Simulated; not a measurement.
## C2H6GeOS, SMILES CC(=S)[O][GeH3]: vertical energies of changing the electron count, step by step

With the Python package of the program (0.2.0).

The cells in order, each with its output:

In [1]:
```python
import dft as az


def energy_of(molecule, charge=0, unpaired=0):
    calc = molecule.calculation().basis(gaussian='def2-SVPD').functional('PBE', dispersion='d4')
    if charge:
        calc = calc.charge(charge)
    if unpaired:
        calc = calc.spin('collinear', total=unpaired)
    return calc.run(threads=1).report['free_energy_ev']
```

In [2]:
```python
c2h6geos = (
    az.Crystal.molecule()
    .atom('C', [-0.5878, -1.164, 0.7457])
    .atom('C', [0.8141, -0.7781, 0.59])
    .atom('S', [1.9106, -1.7087, 1.3079])
    .atom('O', [1.3253, 0.3381, -0.156])
    .atom('Ge', [0.1313, 1.456, -1.0412])
    .atom('H', [-1.1737, -0.2593, 1.2128])
    .atom('H', [-1.047, -1.3109, -0.2634])
    .atom('H', [-0.7385, -2.0089, 1.3531])
    .atom('H', [0.9634, 2.5777, -1.6945])
    .atom('H', [-0.8297, 2.1265, 0.0198])
    .atom('H', [-0.7027, 0.6746, -2.0536])
)
```

In [3]:
```python
# delta-SCF style differences, no relaxation
parent = energy_of(c2h6geos, 0, 0)
cation = energy_of(c2h6geos, 1, 1)
print(f'E(N)   = {parent:.5f} eV')
print(f'E(N-1) = {cation:.5f} eV  (1 unpaired)')
print(f'vertical ionisation energy {cation - parent:.3f} eV')
anion = energy_of(c2h6geos, -1, 1)
print(f'E(N+1) = {anion:.5f} eV  (1 unpaired)')
print(f'vertical electron affinity {parent - anion:.3f} eV' + ('' if anion < parent else ' (unbound in this basis)'))
print(f'fundamental gap IP - EA = {cation + anion - 2 * parent:.3f} eV')
```
```text
E(N)   = -71540.65599 eV
E(N-1) = -71532.23484 eV  (1 unpaired)
vertical ionisation energy 8.421 eV
E(N+1) = -71540.61167 eV  (1 unpaired)
vertical electron affinity -0.044 eV (unbound in this basis)
fundamental gap IP - EA = 8.465 eV
```

At this unrelaxed geometry removing an electron costs 8.42 eV and an added one is unbound in this basis (by 0.04 eV).

Notes:
- Total energies depend on the basis set; only differences at equal settings carry meaning.
- The geometry is a force-field or estimated start, not a minimum of this method, and the basis set is short of its limit. All parts are taken at fixed geometry, without zero-point energy. At an unrelaxed start these energies can be a whole eV from those at the minimum, and a small affinity can change sign.
- A negative electron affinity means that the anion is unbound here; its size hangs on the basis and tends to about zero as the basis grows, and so does its part in any gap built on it.
- Run time: 90 s on 1 thread of Arm Neoverse V1 (shared host), peak memory 0.65 GiB.
